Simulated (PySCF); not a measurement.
# C4H7FO3S: a tour of settings, part 2 of 2

PySCF 2.14.0. Atoms count from 0. Earlier steps stand in the parts before.

**4. Shielding tensors: PW91/pcSseg-1**

What the job is given:

```
{"job": {"kind": "nmr", "xc": "PW91", "basis": "pcSseg-1", "pop": true, "scf": {"aux": "def2-qzvpp-jkfit"}}, "charge": 0, "multiplicity": 1}
C     -1.846662     0.015184     0.292736
C     -0.580735    -0.187174    -0.509814
C      0.445739    -1.126410     0.119847
F      0.029228    -1.583514     1.346349
C      1.755785    -0.324685     0.307499
O      1.794544     0.691487    -0.657672
S      0.330103     1.401448    -0.612298
O      0.199524     2.127266     0.607951
O      0.117983     2.080957    -1.842721
H     -1.599083     0.460936     1.253382
H     -2.512669     0.689435    -0.239242
H     -2.354598    -0.932117     0.464891
H     -0.781140    -0.455339    -1.544333
H      0.605101    -2.023414    -0.490332
H      1.744244     0.117481     1.311552
H      2.645036    -0.942596     0.180793
```

With the program's defaults for keys left out, this is: GIAO PW91/pcSseg-1 NMR shielding, non-relativistic, gas phase.

The program printed:

```text
final grid: 139416 points
cycle   1  E = -879.6799364545  dE =  2.051e+00  |g| = 1.468e+00  |ddm| = 3.960e+00
cycle   2  E = -877.9098821150  dE =  1.770e+00  |g| = 3.394e+00  |ddm| = 4.091e+00
cycle   3  E = -879.9971607840  dE = -2.087e+00  |g| = 5.039e-01  |ddm| = 3.400e+00
cycle   4  E = -880.0432798071  dE = -4.612e-02  |g| = 2.502e-01  |ddm| = 6.267e-01
cycle   5  E = -880.0527395700  dE = -9.460e-03  |g| = 9.928e-02  |ddm| = 2.105e-01
cycle   6  E = -880.0546373758  dE = -1.898e-03  |g| = 2.606e-02  |ddm| = 9.591e-02
cycle   7  E = -880.0547571434  dE = -1.198e-04  |g| = 1.046e-02  |ddm| = 2.786e-02
cycle   8  E = -880.0547752068  dE = -1.806e-05  |g| = 4.479e-03  |ddm| = 1.008e-02
cycle   9  E = -880.0547788579  dE = -3.651e-06  |g| = 9.330e-04  |ddm| = 4.238e-03
cycle  10  E = -880.0547790269  dE = -1.690e-07  |g| = 2.592e-04  |ddm| = 1.119e-03
cycle  11  E = -880.0547790388  dE = -1.187e-08  |g| = 1.343e-04  |ddm| = 3.722e-04
cycle  12  E = -880.0547790427  dE = -3.922e-09  |g| = 2.630e-05  |ddm| = 1.306e-04
cycle  13  E = -880.0547790428  dE = -1.119e-10  |g| = 1.194e-05  |ddm| = 2.876e-05
converged SCF energy = -880.0547790428

GIAO shielding tensors (ppm)
atom      isotropic    diamagn.    paramagn.     s11        s22        s33       span
  0 C      171.794     246.434     -74.641    162.707    173.732    178.942     16.234
  1 C      117.879     259.299    -141.420     95.917    109.959    147.761     51.844
  2 C       85.939     245.182    -159.243     48.830     75.587    133.401     84.570
  3 F      379.715     473.337     -93.622    361.148    375.829    402.168     41.020
  4 C      110.131     249.747    -139.616     79.617    102.067    148.708     69.091
  5 O      131.653     403.286    -271.633      9.054    101.149    284.755    275.701
  6 S      144.075    1053.187    -909.113     23.219    132.479    276.525    253.306
  7 O      101.515     401.489    -299.974     48.861     87.776    167.908    119.047
  8 O       88.308     398.317    -310.009     58.260     67.116    139.547     81.287
  9 H       30.115      30.688      -0.573     26.723     28.910     34.713      7.990
 10 H       30.218      29.236       0.982     25.588     28.327     36.738     11.151
 11 H       30.140      29.337       0.804     25.257     27.892     37.272     12.015
 12 H       28.649      33.412      -4.764     26.003     26.790     33.153      7.150
 13 H       26.068      30.605      -4.537     22.739     25.369     30.095      7.356
 14 H       27.602      30.457      -2.855     24.373     26.481     31.951      7.578
 15 H       26.986      28.679      -1.693     23.487     25.875     31.596      8.109
```

Run time: 64 s. Hardware: 1 thread of Arm Neoverse N1, shared host.

Key values: δ C2 95.5, C4 71.3, C1 63.6, C0 9.7, H13 5.58, H15 4.67 ppm.

**5. NMR shieldings: wB97X-D/def2-SVPD**

The job, as its differences from that of step 4:

```diff
@@ -1,2 +1,2 @@
-{"job": {"kind": "nmr", "xc": "PW91", "basis": "pcSseg-1", "pop": true, "scf": {"aux": "def2-qzvpp-jkfit"}}, "charge": 0, "multiplicity": 1}
+{"job": {"kind": "nmr", "xc": "wB97X-D", "basis": "def2-SVPD", "pop": true, "scf": {"guess": "sap", "level_shift": 0.3}}, "charge": 0, "multiplicity": 1}
 C     -1.846662     0.015184     0.292736
```

Level: GIAO wB97X-D/def2-SVPD NMR shielding, non-relativistic, gas phase.

The program printed:

```text
final grid: 139416 points
cycle   1  E = -865.6648185741  dE =  8.846e+00  |g| = 5.899e+00  |ddm| = 1.258e+02
cycle   2  E = -815.8929498402  dE =  4.977e+01  |g| = 1.347e+01  |ddm| = 1.357e+02
cycle   3  E = -871.8275342330  dE = -5.593e+01  |g| = 5.901e+00  |ddm| = 5.281e+01
cycle   4  E = -878.3440077216  dE = -6.516e+00  |g| = 2.243e+00  |ddm| = 1.156e+01
cycle   5  E = -879.1540897173  dE = -8.101e-01  |g| = 1.432e+00  |ddm| = 4.641e+00
cycle   6  E = -879.5682056141  dE = -4.141e-01  |g| = 5.531e-01  |ddm| = 2.471e+00
cycle   7  E = -879.6479946147  dE = -7.979e-02  |g| = 2.050e-01  |ddm| = 1.154e+00
cycle   8  E = -879.6631189735  dE = -1.512e-02  |g| = 5.811e-02  |ddm| = 4.989e-01
cycle   9  E = -879.6650785413  dE = -1.960e-03  |g| = 2.351e-02  |ddm| = 1.960e-01
cycle  10  E = -879.6654640093  dE = -3.855e-04  |g| = 1.048e-02  |ddm| = 8.490e-02
cycle  11  E = -879.6655544354  dE = -9.043e-05  |g| = 6.379e-03  |ddm| = 4.665e-02
cycle  12  E = -879.6655781438  dE = -2.371e-05  |g| = 2.425e-03  |ddm| = 2.078e-02
cycle  13  E = -879.6655834459  dE = -5.302e-06  |g| = 1.007e-03  |ddm| = 1.166e-02
cycle  14  E = -879.6655843737  dE = -9.278e-07  |g| = 4.183e-04  |ddm| = 5.076e-03
cycle  15  E = -879.6655845466  dE = -1.729e-07  |g| = 1.678e-04  |ddm| = 2.404e-03
cycle  16  E = -879.6655845729  dE = -2.622e-08  |g| = 8.591e-05  |ddm| = 9.565e-04
cycle  17  E = -879.6655845786  dE = -5.745e-09  |g| = 3.216e-05  |ddm| = 4.626e-04
cycle  18  E = -879.6655845796  dE = -9.729e-10  |g| = 1.327e-05  |ddm| = 2.046e-04
level shift removed, Fock matrix diagonalised once more
converged SCF energy = -879.6655845796

GIAO shielding tensors (ppm)
atom      isotropic    diamagn.    paramagn.     s11        s22        s33       span
  0 C      187.243     240.382     -53.139    180.865    189.547    191.315     10.450
  1 C      136.811     257.568    -120.757    115.540    128.495    166.399     50.859
  2 C      109.561     225.508    -115.946     74.555     97.321    156.809     82.254
  3 F      405.878     466.190     -60.312    380.426    407.272    429.937     49.511
  4 C      131.571     243.886    -112.315    104.432    123.254    167.028     62.596
  5 O      163.410     376.244    -212.834     45.778    133.003    311.449    265.671
  6 S      240.373    1046.964    -806.592    146.283    230.471    344.364    198.082
  7 O      143.214     387.736    -244.522     93.482    134.800    201.361    107.879
  8 O      135.569     387.511    -251.942    107.479    119.579    179.650     72.171
  9 H       30.232      24.386       5.846     26.521     29.192     34.982      8.461
 10 H       30.530      23.602       6.928     25.797     28.409     37.384     11.588
 11 H       30.466      25.785       4.681     25.542     28.216     37.642     12.100
 12 H       28.832      38.380      -9.547     26.130     26.816     33.551      7.421
 13 H       26.599      33.482      -6.883     23.330     25.707     30.759      7.429
 14 H       27.888      23.343       4.545     24.665     26.716     32.283      7.617
 15 H       27.425      29.035      -1.610     23.551     26.381     32.342      8.792
```

Run time: 2 min. Hardware: 1 thread of Arm Neoverse N1, shared host; peak memory 1.2 GiB.

In short: δ C2 84.9, C4 62.9, C1 57.6, C0 7.2, H13 5.40, H15 4.57 ppm.

**6. NMR shieldings: HF/pcX-1**

The job, as its differences from that of step 5:

```diff
@@ -1,2 +1,2 @@
-{"job": {"kind": "nmr", "xc": "wB97X-D", "basis": "def2-SVPD", "pop": true, "scf": {"guess": "sap", "level_shift": 0.3}}, "charge": 0, "multiplicity": 1}
+{"job": {"kind": "nmr", "xc": "HF", "basis": "pcX-1", "pop": false, "scf": {"max_cycle": 73}}, "charge": 0, "multiplicity": 3}
 C     -1.846662     0.015184     0.292736
```

Method: HF/pcX-1.

The program printed:

```text
KeyError: 'Element h (Z=1) not found in basis pcX-1 version 1'
```

Wall time 0.06 s (1 thread of Arm Neoverse N1, shared host).

Why it failed: The basis pcX-1 has no functions for an element of the molecule, so the input was refused before any integral. Besides, the multiplicity was changed in this input. The remedy is to choose a basis that covers all elements, and undo the other change.

**7. Side by side: NMR shifts**

Shifts (ppm) of some atoms, chosen among heavy atoms and hydrogens apart, means over like atoms, with basis size and wall time:

```tsv
run	C2	H13	H9	F3	O8	O7	O5	functions	time
BP86/ANO-RCC-VDZP	93.7	5.44	1.37	-241.4	223.0	221.0	197.5	165	3.1 min
PW91/pcSseg-1	95.5	5.58	1.49	-242.3	247.8	234.6	204.5	195	64 s
wB97X-D/def2-SVPD	84.9	5.40	1.59	-196.8	202.8	195.2	175.0	255	2 min
```

**8. Results**

What follows sums up all 2 parts.

```
                                                                  quantity                                            value
                                ¹³C shifts against TMS (BP86/ANO-RCC-VDZP)                        93.7, 68.8, 61.1, 8.7 ppm
¹H shifts against TMS (BP86/ANO-RCC-VDZP, means over atoms taken as alike)                 5.44, 4.55, 3.97, 3.04, 1.37 ppm
                              ¹⁹F shifts against CFCl3 (BP86/ANO-RCC-VDZP)                                       -241.4 ppm
                                ¹⁷O shifts against H2O (BP86/ANO-RCC-VDZP)                          223.0, 221.0, 197.5 ppm
                                       shieldings of S (BP86/ANO-RCC-VDZP)                                     S6 219.2 ppm
                                                  range of the shift of F3                             -242.3 to -196.8 ppm
                                             property runs in this session  5, of which 1 failed and 1 gave unsound results
```

In words: Single values in the summary come from the first sound run of each kind (BP86/ANO-RCC-VDZP), which need not be the best level. At BP86/ANO-RCC-VDZP: The largest span, 284 ppm, is at O5, where the paramagnetic term is -259 ppm. Among the atoms with a shift in every run: Across the 3 runs the shift of F3 moves most, between -242.3 (PW91/pcSseg-1) and -196.8 ppm (wB97X-D/def2-SVPD).
